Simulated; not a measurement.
# SnGe3: the cost of one run

Method: DFT PBE, scalar-relativistic, plane waves, PAW.

1 further run of the same task is left out (it didn't finish).

## Step 1: The structure to begin with

The structure is tetragonal, space group P-4m2 (No. 115). Conventional cell: a = 4.232 Å, b = 4.232 Å, c = 6.014 Å, α = 90.00°, β = 90.00°, γ = 90.00°. Sn (site symmetry -4m2) has 4 Ge at 2.66 Å as nearest neighbours. Around Ge (site symmetry -4m2) lie 4 Ge at 2.54 Å. Around Ge (site symmetry 2mm) lie 2 Ge at 2.54 Å and 2 Sn at 2.66 Å.

Coordinates:

```cif
data_structure
_symmetry_space_group_name_H-M 'P 1'
_symmetry_Int_Tables_number 1
_cell_length_a 4.2322
_cell_length_b 4.2322
_cell_length_c 6.0137
_cell_angle_alpha 90.000
_cell_angle_beta 90.000
_cell_angle_gamma 90.000
_cell_volume 107.71
loop_
_atom_site_label
_atom_site_type_symbol
_atom_site_fract_x
_atom_site_fract_y
_atom_site_fract_z
_atom_site_occupancy
Sn1 Sn 0.00000 0.00000 0.50000 1
Ge1 Ge 0.50000 0.50000 0.00000 1
Ge2 Ge 0.50000 0.00000 0.23269 1
Ge3 Ge 0.00000 0.50000 0.76731 1
```

It is the end of an earlier relaxation with the same method, from a generated guess; it is a trial structure. At a tolerance of 0.05 Å it has space group P-4m2 (No. 115); it has 26.93 Å³/atom, an uncorrected energy of +0.04 eV/atom over the elements.

## Step 2: Electronic structure at the relaxed geometry

Contents of input.yaml:

```yaml
crystal:
  lattice:
    - [4.2321791, 0.0, 0.0]
    - [0.0, 4.2321791, 0.0]
    - [0.0, 0.0, 6.0136562]
  atoms:
    - { symbol: Sn, position: [0.0, 0.0, 0.5] }
    - { symbol: Ge, position: [0.5, 0.5, 0.0] }
    - { symbol: Ge, position: [0.5, 0.0, 0.23269] }
    - { symbol: Ge, position: [0.0, 0.5, 0.76731] }
basis:
  ecutwfc: 420
kpoints:
  mp_grid: { grid: [12, 12, 8] }
  band_path:
    path:
      - [[0.0, 0.0, 0.0], [0.0, 0.5, 0.0], [0.5, 0.5, 0.0], [0.0, 0.0, 0.0], [0.0, 0.0, 0.5], [0.0, 0.5, 0.5], [0.5, 0.5, 0.5], [0.0, 0.0, 0.5]]
      - [[0.0, 0.5, 0.0], [0.0, 0.5, 0.5]]
      - [[0.5, 0.5, 0.0], [0.5, 0.5, 0.5]]
    npoints: 14
hamiltonian:
  xc: pbe
scf:
  occupations: { method: gaussian, width: 0.1 }
  n_extra_bands: 10
output:
  forces: true
  stress: true
  eigenvalues: true
  populations: true
  dos: { projected: true, de: 0.02, nscf_kmesh: { grid: [15, 15, 10] } }
  bader: true
```

Started as:

```console
dft run input.yaml --threads 1 --pin off --max-ram 3072MiB --backend cpu --events-out ev --progress --plain --runs-dir out
```

**Question.** How long does this run take on 1 thread of Intel Xeon Gold 6455B (Sapphire Rapids), shared host, and how much memory does it need?

About 1.8 min, with a peak of 0.85 GiB.
